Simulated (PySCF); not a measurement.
# Cu²⁺: excitation energies in aug-cc-pwCVDZ-PP with ECP10, part 2 of 2

Each state of copper is computed at each level; their differences give the excitation energy. How far do the methods differ?

PySCF 2.14.0; aug-cc-pwCVDZ-PP with ECP10, a scalar-relativistic core potential. The scripts are equivalent inputs of a driver's runs. The steps go on from the part before.

## (4) Cu²⁺ [Ar] 3d8 4s1, method by method

#### UHF

File input.py:

```python
from pyscf import gto, scf, dft, mp, cc
import basis_set_exchange as bse
txt = bse.get_basis("aug-cc-pwCVDZ-PP", elements=["Cu"], fmt="nwchem", header=False)
cut = txt.index("\nECP")
mol = gto.M(atom="Cu 0 0 0", charge=2, spin=3, symmetry="D2h",
            basis=gto.basis.parse(txt[:cut]),
            ecp={"Cu": gto.basis.parse_ecp(txt[cut:])})
mf = scf.UHF(mol)
mf.irrep_nelec = {'Ag': (4, 1), 'B1g': (1, 1), 'B2g': (1, 1), 'B3g': (1, 1), 'B1u': (1, 1), 'B2u': (1, 1), 'B3u': (1, 1)}
mf.kernel()
```

Log:

```text
damping factor = 0
level_shift factor = 0
DIIS = <class 'pyscf.scf.diis.CDIIS'>
diis_start_cycle = 1
diis_space = 10
diis_damp = 0
SCF conv_tol = 1e-09
SCF conv_tol_grad = None
number electrons alpha = 10  beta = 7
cycle= 1 E= -195.078796484898  delta_E= -0.00819  |g|= 0.0332  |ddm|= 0.0299
cycle= 2 E= -195.078916818796  delta_E= -0.00012  |g|= 0.0044  |ddm|= 0.00414
cycle= 3 E= -195.078919481642  delta_E= -2.66e-06  |g|= 0.000932  |ddm|= 0.00415
cycle= 4 E= -195.078919613071  delta_E= -1.31e-07  |g|= 0.000276  |ddm|= 0.0014
cycle= 5 E= -195.078919641888  delta_E= -2.88e-08  |g|= 4.48e-05  |ddm|= 0.000588
cycle= 6 E= -195.078919642546  delta_E= -6.58e-10  |g|= 5.39e-06  |ddm|= 0.00015
converged SCF energy = -195.078919642546  <S^2> = 3.7517396  2S+1 = 4.0008697
```

It used 0.45 s of CPU time after the integrals (shared host).

The occupied shells:

```
shell  electrons  mean orbital energy (eV)  spread (eV)  rms radius (bohr)
 3s α          1                   -180.54            0              0.758
 3s β          1                   -173.52            0              0.758
 3p α          3                   -131.30            0              0.800
 3p β          3                   -123.31            0              0.800
 3d α          5                   -49.783        1.648              0.959
 3d β          3                   -46.784            0              0.959
 4s α          1                   -28.296            0               2.44
```

⟨S²⟩ = 3.752, ⟨L²⟩ = 12.02.

Energies and moments cover only the electrons outside the core potential.

#### LDA

Changes to input.py:

```diff
@@ -7,3 +7,3 @@
             ecp={"Cu": gto.basis.parse_ecp(txt[cut:])})
-mf = scf.UHF(mol)
+mf = dft.UKS(mol, xc="LDA,VWN")
 mf.irrep_nelec = {'Ag': (4, 1), 'B1g': (1, 1), 'B2g': (1, 1), 'B3g': (1, 1), 'B1u': (1, 1), 'B2u': (1, 1), 'B3u': (1, 1)}
```

Log:

```text
damping factor = 0
level_shift factor = 0
DIIS = <class 'pyscf.scf.diis.CDIIS'>
diis_start_cycle = 1
diis_space = 10
diis_damp = 0
SCF conv_tol = 1e-09
SCF conv_tol_grad = None
number electrons alpha = 10  beta = 7
XC functionals = LDA,VWN
    P. A. M. Dirac.,  Math. Proc. Cambridge Philos. Soc. 26, 376 (1930)
    F. Bloch.,  Z. Phys. 57, 545 (1929)
    S. H. Vosko, L. Wilk, and M. Nusair.,  Can. J. Phys. 58, 1200 (1980)
cycle= 1 E= -195.545362548122  delta_E= -0.0154  |g|= 0.198  |ddm|= 1.06
cycle= 2 E= -195.539447037464  delta_E= 0.00592  |g|= 0.309  |ddm|= 0.649
cycle= 3 E= -195.551072954046  delta_E= -0.0116  |g|= 0.0142  |ddm|= 0.36
cycle= 4 E= -195.551103819465  delta_E= -3.09e-05  |g|= 0.000191  |ddm|= 0.0208
cycle= 5 E= -195.551103824516  delta_E= -5.05e-09  |g|= 4.22e-06  |ddm|= 0.00025
cycle= 6 E= -195.55110382452  delta_E= -3.67e-12  |g|= 4.93e-07  |ddm|= 1.08e-05
converged SCF energy = -195.55110382452  <S^2> = 3.7503253  2S+1 = 4.0001626
```

CPU time 0.38 s on a shared host, the integrals not counted.

#### PBE

Changes to input.py:

```diff
@@ -7,3 +7,3 @@
             ecp={"Cu": gto.basis.parse_ecp(txt[cut:])})
-mf = dft.UKS(mol, xc="LDA,VWN")
+mf = dft.UKS(mol, xc="PBE")
 mf.irrep_nelec = {'Ag': (4, 1), 'B1g': (1, 1), 'B2g': (1, 1), 'B3g': (1, 1), 'B1u': (1, 1), 'B2u': (1, 1), 'B3u': (1, 1)}
```

Log:

```text
damping factor = 0
level_shift factor = 0
DIIS = <class 'pyscf.scf.diis.CDIIS'>
diis_start_cycle = 1
diis_space = 10
diis_damp = 0
SCF conv_tol = 1e-09
SCF conv_tol_grad = None
number electrons alpha = 10  beta = 7
XC functionals = PBE
    J. P. Perdew, K. Burke, and M. Ernzerhof.,  Phys. Rev. Lett. 77, 3865 (1996)
    J. P. Perdew, K. Burke, and M. Ernzerhof.,  Phys. Rev. Lett. 78, 1396 (1997)
    J. P. Perdew, K. Burke, and M. Ernzerhof.,  Phys. Rev. Lett. 77, 3865 (1996)
    J. P. Perdew, K. Burke, and M. Ernzerhof.,  Phys. Rev. Lett. 78, 1396 (1997)
cycle= 1 E= -195.959420599845  delta_E= -0.016  |g|= 0.0702  |ddm|= 0.907
cycle= 2 E= -195.958704403438  delta_E= 0.000716  |g|= 0.113  |ddm|= 0.253
cycle= 3 E= -195.9603071532  delta_E= -0.0016  |g|= 0.00859  |ddm|= 0.129
cycle= 4 E= -195.960318973821  delta_E= -1.18e-05  |g|= 0.000175  |ddm|= 0.0128
cycle= 5 E= -195.96031897936  delta_E= -5.54e-09  |g|= 1.11e-05  |ddm|= 0.000336
cycle= 6 E= -195.960318979383  delta_E= -2.36e-11  |g|= 6.25e-07  |ddm|= 2.2e-05
converged SCF energy = -195.960318979383  <S^2> = 3.7502661  2S+1 = 4.0001331
```

CPU time 0.63 s on a shared host, the integrals not counted.

#### PBE0

Changes to input.py:

```diff
@@ -7,3 +7,3 @@
             ecp={"Cu": gto.basis.parse_ecp(txt[cut:])})
-mf = dft.UKS(mol, xc="PBE")
+mf = dft.UKS(mol, xc="PBE0")
 mf.irrep_nelec = {'Ag': (4, 1), 'B1g': (1, 1), 'B2g': (1, 1), 'B3g': (1, 1), 'B1u': (1, 1), 'B2u': (1, 1), 'B3u': (1, 1)}
```

Log:

```text
damping factor = 0
level_shift factor = 0
DIIS = <class 'pyscf.scf.diis.CDIIS'>
diis_start_cycle = 1
diis_space = 10
diis_damp = 0
SCF conv_tol = 1e-09
SCF conv_tol_grad = None
number electrons alpha = 10  beta = 7
XC functionals = PBE0
    C. Adamo and V. Barone.,  J. Chem. Phys. 110, 6158 (1999)
    M. Ernzerhof and G. E. Scuseria.,  J. Chem. Phys. 110, 5029 (1999)
cycle= 1 E= -195.931997992682  delta_E= -0.0102  |g|= 0.0299  |ddm|= 0.678
cycle= 2 E= -195.932004631041  delta_E= -6.64e-06  |g|= 0.0366  |ddm|= 0.117
cycle= 3 E= -195.932168662569  delta_E= -0.000164  |g|= 0.00129  |ddm|= 0.0472
cycle= 4 E= -195.932169095619  delta_E= -4.33e-07  |g|= 0.000344  |ddm|= 0.00355
cycle= 5 E= -195.932169118127  delta_E= -2.25e-08  |g|= 2.36e-05  |ddm|= 0.000656
cycle= 6 E= -195.932169118277  delta_E= -1.51e-10  |g|= 9.01e-07  |ddm|= 6.34e-05
converged SCF energy = -195.932169118277  <S^2> = 3.7504972  2S+1 = 4.0002486
```

It used 0.74 s of CPU time after the integrals (shared host).

#### r2SCAN

Changes to input.py:

```diff
@@ -7,3 +7,3 @@
             ecp={"Cu": gto.basis.parse_ecp(txt[cut:])})
-mf = dft.UKS(mol, xc="PBE0")
+mf = dft.UKS(mol, xc="R2SCAN")
 mf.irrep_nelec = {'Ag': (4, 1), 'B1g': (1, 1), 'B2g': (1, 1), 'B3g': (1, 1), 'B1u': (1, 1), 'B2u': (1, 1), 'B3u': (1, 1)}
```

Log:

```text
damping factor = 0
level_shift factor = 0
DIIS = <class 'pyscf.scf.diis.CDIIS'>
diis_start_cycle = 1
diis_space = 10
diis_damp = 0
SCF conv_tol = 1e-09
SCF conv_tol_grad = None
number electrons alpha = 10  beta = 7
XC functionals = R2SCAN
    J. W. Furness, A. D. Kaplan, J. Ning, J. P. Perdew, and J. Sun.,  J. Phys. Chem. Lett. 11, 8208-8215 (2020)
    J. W. Furness, A. D. Kaplan, J. Ning, J. P. Perdew, and J. Sun.,  J. Phys. Chem. Lett. 11, 9248-9248 (2020)
    J. W. Furness, A. D. Kaplan, J. Ning, J. P. Perdew, and J. Sun.,  J. Phys. Chem. Lett. 11, 8208-8215 (2020)
    J. W. Furness, A. D. Kaplan, J. Ning, J. P. Perdew, and J. Sun.,  J. Phys. Chem. Lett. 11, 9248-9248 (2020)
cycle= 1 E= -195.898613932186  delta_E= -0.0101  |g|= 0.0631  |ddm|= 0.798
cycle= 2 E= -195.898266063112  delta_E= 0.000348  |g|= 0.0904  |ddm|= 0.196
cycle= 3 E= -195.899284994446  delta_E= -0.00102  |g|= 0.0045  |ddm|= 0.114
cycle= 4 E= -195.89928872157  delta_E= -3.73e-06  |g|= 0.000586  |ddm|= 0.015
cycle= 5 E= -195.899288799052  delta_E= -7.75e-08  |g|= 2.11e-05  |ddm|= 0.00208
cycle= 6 E= -195.899288799203  delta_E= -1.5e-10  |g|= 7.91e-07  |ddm|= 0.000125
converged SCF energy = -195.899288799203  <S^2> = 3.7508504  2S+1 = 4.0004252
```

CPU time 1.3 s on a shared host, the integrals not counted.

#### M06-L

Changes to input.py:

```diff
@@ -7,3 +7,3 @@
             ecp={"Cu": gto.basis.parse_ecp(txt[cut:])})
-mf = dft.UKS(mol, xc="R2SCAN")
+mf = dft.UKS(mol, xc="M06L")
 mf.irrep_nelec = {'Ag': (4, 1), 'B1g': (1, 1), 'B2g': (1, 1), 'B3g': (1, 1), 'B1u': (1, 1), 'B2u': (1, 1), 'B3u': (1, 1)}
```

Log:

```text
damping factor = 0
level_shift factor = 0
DIIS = <class 'pyscf.scf.diis.CDIIS'>
diis_start_cycle = 1
diis_space = 10
diis_damp = 0
SCF conv_tol = 1e-09
SCF conv_tol_grad = None
number electrons alpha = 10  beta = 7
XC functionals = M06L
    Y. Zhao and D. G. Truhlar.,  J. Chem. Phys. 125, 194101 (2006)
    Y. Zhao and D. G. Truhlar.,  J. Chem. Phys. 125, 194101 (2006)
    Y. Zhao and D. G. Truhlar.,  Theor. Chem. Acc. 120, 215 (2008)
cycle= 1 E= -196.01760698497  delta_E= -0.01  |g|= 0.0288  |ddm|= 0.675
cycle= 2 E= -196.017547249741  delta_E= 5.97e-05  |g|= 0.0402  |ddm|= 0.11
cycle= 3 E= -196.017755548701  delta_E= -0.000208  |g|= 0.00145  |ddm|= 0.0499
cycle= 4 E= -196.017756019474  delta_E= -4.71e-07  |g|= 0.000272  |ddm|= 0.00272
cycle= 5 E= -196.017756031204  delta_E= -1.17e-08  |g|= 6.74e-06  |ddm|= 0.000425
cycle= 6 E= -196.017756031221  delta_E= -1.68e-11  |g|= 3.9e-07  |ddm|= 9.87e-06
converged SCF energy = -196.017756031221  <S^2> = 3.7507838  2S+1 = 4.0003919
```

CPU time 1.3 s on a shared host, the integrals not counted.

#### LC-wPBE

Changes to input.py:

```diff
@@ -7,3 +7,3 @@
             ecp={"Cu": gto.basis.parse_ecp(txt[cut:])})
-mf = dft.UKS(mol, xc="M06L")
+mf = dft.UKS(mol, xc="LC_WPBE")
 mf.irrep_nelec = {'Ag': (4, 1), 'B1g': (1, 1), 'B2g': (1, 1), 'B3g': (1, 1), 'B1u': (1, 1), 'B2u': (1, 1), 'B3u': (1, 1)}
```

Log:

```text
damping factor = 0
level_shift factor = 0
DIIS = <class 'pyscf.scf.diis.CDIIS'>
diis_start_cycle = 1
diis_space = 10
diis_damp = 0
SCF conv_tol = 1e-09
SCF conv_tol_grad = None
number electrons alpha = 10  beta = 7
XC functionals = LC_WPBE
    O. A. Vydrov and G. E. Scuseria.,  J. Chem. Phys. 125, 234109 (2006)
cycle= 1 E= -195.995572452466  delta_E= -0.0159  |g|= 0.0319  |ddm|= 0.865
cycle= 2 E= -195.995736990319  delta_E= -0.000165  |g|= 0.0276  |ddm|= 0.141
cycle= 3 E= -195.995828460031  delta_E= -9.15e-05  |g|= 0.00436  |ddm|= 0.0423
cycle= 4 E= -195.995833006744  delta_E= -4.55e-06  |g|= 0.000717  |ddm|= 0.00676
cycle= 5 E= -195.995833196733  delta_E= -1.9e-07  |g|= 4.85e-05  |ddm|= 0.00252
cycle= 6 E= -195.995833197661  delta_E= -9.28e-10  |g|= 3.21e-06  |ddm|= 0.000334
converged SCF energy = -195.995833197661  <S^2> = 3.7502866  2S+1 = 4.0001433
```

CPU time 1.1 s on a shared host, the integrals not counted.

#### B2PLYP

Changes to input.py:

```diff
@@ -7,3 +7,3 @@
             ecp={"Cu": gto.basis.parse_ecp(txt[cut:])})
-mf = dft.UKS(mol, xc="LC_WPBE")
+mf = dft.UKS(mol, xc="0.53*HF + 0.47*B88, 0.73*LYP")
 mf.irrep_nelec = {'Ag': (4, 1), 'B1g': (1, 1), 'B2g': (1, 1), 'B3g': (1, 1), 'B1u': (1, 1), 'B2u': (1, 1), 'B3u': (1, 1)}
```

Log:

```text
damping factor = 0
level_shift factor = 0
DIIS = <class 'pyscf.scf.diis.CDIIS'>
diis_start_cycle = 1
diis_space = 10
diis_damp = 0
SCF conv_tol = 1e-09
SCF conv_tol_grad = None
number electrons alpha = 10  beta = 7
XC functionals = 0.53*HF + 0.47*B88, 0.73*LYP
    A. D. Becke.,  Phys. Rev. A 38, 3098 (1988)
    C. Lee, W. Yang, and R. G. Parr.,  Phys. Rev. B 37, 785 (1988)
    B. Miehlich, A. Savin, H. Stoll, and H. Preuss.,  Chem. Phys. Lett. 157, 200 (1989)
cycle= 1 E= -195.660599465254  delta_E= -0.00742  |g|= 0.0213  |ddm|= 0.382
cycle= 2 E= -195.660651725412  delta_E= -5.23e-05  |g|= 0.0154  |ddm|= 0.074
cycle= 3 E= -195.66067897197  delta_E= -2.72e-05  |g|= 0.00325  |ddm|= 0.0256
cycle= 4 E= -195.660680332696  delta_E= -1.36e-06  |g|= 0.000265  |ddm|= 0.00398
cycle= 5 E= -195.660680349334  delta_E= -1.66e-08  |g|= 3.42e-05  |ddm|= 0.000542
cycle= 6 E= -195.660680349697  delta_E= -3.62e-10  |g|= 2.15e-06  |ddm|= 9.73e-05
converged SCF energy = -195.660680349697  <S^2> = 3.7510122  2S+1 = 4.0005061
```

CPU time 0.85 s on a shared host, the integrals not counted.

Script and log cover the SCF part. The PT2 part, added by the driver, -0.30944 hartree before scaling by 0.27, brings the total to -195.744230 hartree.

#### MN15

Changes to input.py:

```diff
@@ -7,3 +7,3 @@
             ecp={"Cu": gto.basis.parse_ecp(txt[cut:])})
-mf = dft.UKS(mol, xc="0.53*HF + 0.47*B88, 0.73*LYP")
+mf = dft.UKS(mol, xc="MN15")
 mf.irrep_nelec = {'Ag': (4, 1), 'B1g': (1, 1), 'B2g': (1, 1), 'B3g': (1, 1), 'B1u': (1, 1), 'B2u': (1, 1), 'B3u': (1, 1)}
```

Log:

```text
damping factor = 0
level_shift factor = 0
DIIS = <class 'pyscf.scf.diis.CDIIS'>
diis_start_cycle = 1
diis_space = 10
diis_damp = 0
SCF conv_tol = 1e-09
SCF conv_tol_grad = None
number electrons alpha = 10  beta = 7
XC functionals = MN15
    H. S. Yu, X. He, S. L. Li, and D. G. Truhlar.,  Chem. Sci. 7, 5032-5051 (2016)
    H. S. Yu, X. He, S. L. Li, and D. G. Truhlar.,  Chem. Sci. 7, 5032-5051 (2016)
cycle= 1 E= -196.137000717033  delta_E= -0.13  |g|= 0.145  |ddm|= 2.41
cycle= 2 E= -196.137819273983  delta_E= -0.000819  |g|= 0.0616  |ddm|= 0.103
cycle= 3 E= -196.138017483863  delta_E= -0.000198  |g|= 0.0353  |ddm|= 0.107
cycle= 4 E= -196.138152663197  delta_E= -0.000135  |g|= 0.000544  |ddm|= 0.0555
cycle= 5 E= -196.138152702986  delta_E= -3.98e-08  |g|= 2.76e-05  |ddm|= 0.00187
cycle= 6 E= -196.138152703268  delta_E= -2.82e-10  |g|= 2.51e-06  |ddm|= 0.000149
converged SCF energy = -196.138152703268  <S^2> = 3.7508061  2S+1 = 4.000403
```

CPU time 1.4 s on a shared host, the integrals not counted.

## (5) Cu²⁺ [Ar] 3d8 4s1, continued

#### MP2 (valence)

Edit input.py of step 4 so:

```diff
@@ -7,4 +7,5 @@
             ecp={"Cu": gto.basis.parse_ecp(txt[cut:])})
-mf = dft.UKS(mol, xc="MN15")
+mf = scf.UHF(mol)
 mf.irrep_nelec = {'Ag': (4, 1), 'B1g': (1, 1), 'B2g': (1, 1), 'B3g': (1, 1), 'B1u': (1, 1), 'B2u': (1, 1), 'B3u': (1, 1)}
 mf.kernel()
+mp.UMP2(mf, frozen=4).kernel()
```

The driver printed no log here.

It used 0.11 s of CPU time after the integrals (shared host).

With 9 electrons correlated, the MP2 correlation energy is -0.27329 hartree (-0.10684 same spin, -0.16646 opposite spin); the SCS form gives -0.23536. Largest pairs of shells: 3d-3d -0.2499, 3d-4s -0.0234, 4s-4s 0.0000.

#### MP2 (valence and next inner shell)

Changes to input.py:

```diff
@@ -10,2 +10,2 @@
 mf.kernel()
-mp.UMP2(mf, frozen=4).kernel()
+mp.UMP2(mf, frozen=0).kernel()
```

This step left no log, only its results.

CPU time 0.15 s on a shared host, the integrals not counted.

With 17 electrons correlated, the MP2 correlation energy is -0.61362 hartree (-0.19499 same spin, -0.41863 opposite spin); the SCS form gives -0.56735. Largest pairs of shells: 3d-3d -0.2499, 3p-3d -0.2050, 3p-3p -0.0573, 3s-3d -0.0399, 3s-3p -0.0261.

Radial density 4πr²ρ of Cu²⁺ at UHF, the electrons outside the core potential:

```
r (bohr)   density  spin density
 0.00676  1.55e-05         0.000
  0.0114  4.33e-05         0.000
  0.0191  0.000125         0.000
  0.0322  0.000497         0.000
  0.0541   0.00459         0.001
  0.0911    0.0619         0.014
   0.153     0.622         0.143
   0.258      4.03         0.775
   0.433      16.5         2.135
   0.729      20.2         2.196
    1.23      5.74         0.969
    2.06     0.972         0.619
    3.47     0.165         0.157
    5.84  0.000474         0.000
    9.82  6.65e-05         0.000
```

## (6) How the shells move

Highest occupied Hartree-Fock shell of each state: Cu²⁺ [Ar] 3d8 4p1 4p α at -21.119 eV; Cu²⁺ [Ar] 3d8 4s1 4s α at -28.296 eV.

## (7) The energy differences

Excitation energy: Cu²⁺ [Ar] 3d9 (2D) → Cu²⁺ [Ar] 3d8 4p1 (high-spin determinant).

```
                                method  value (eV)
                                   UHF      12.941
                                   LDA      15.258
                                   PBE      14.551
                                  PBE0      14.420
                                r2SCAN      13.731
                                 M06-L      14.462
                               LC-wPBE      14.925
                                B2PLYP      14.553
                                  MN15      18.205
                         MP2 (valence)      15.134
                     SCS-MP2 (valence)      15.039
    MP2 (valence and next inner shell)      15.490
SCS-MP2 (valence and next inner shell)      15.265
```

The determinant of Cu2+ mixes LS terms, which raises its energy at the Hartree-Fock and MP2 levels.

Excitation energy: Cu²⁺ [Ar] 3d9 (2D) → Cu²⁺ [Ar] 3d8 4s1 (4F).

```
                                method  value (eV)
                                   UHF       5.803
                                   LDA       7.745
                                   PBE       7.234
                                  PBE0       7.142
                                r2SCAN       6.416
                                 M06-L       7.347
                               LC-wPBE       7.593
                                B2PLYP       7.188
                                  MN15      11.121
                         MP2 (valence)       7.789
                     SCS-MP2 (valence)       7.739
    MP2 (valence and next inner shell)       8.053
SCS-MP2 (valence and next inner shell)       7.887
```

The differences also use runs on Cu²⁺ [Ar] 3d9 (2D), which are not shown here.

## (8) Summary of results

What follows sums up all 2 parts.

| quantity | value |
| --- | --- |
| excitation energy, Cu²⁺ → [Ar] 3d8 4p1 | UHF 12.941, MP2 (valence and next inner shell) 15.490 eV |
| excitation energy, Cu²⁺ → [Ar] 3d8 4s1 | UHF 5.803, MP2 (valence and next inner shell) 8.053 eV |

For the first difference the methods span 5.264 eV, from UHF (12.941) to MN15 (18.205). No reference value is at hand in this session. The basis is finite, and no extrapolation was made.
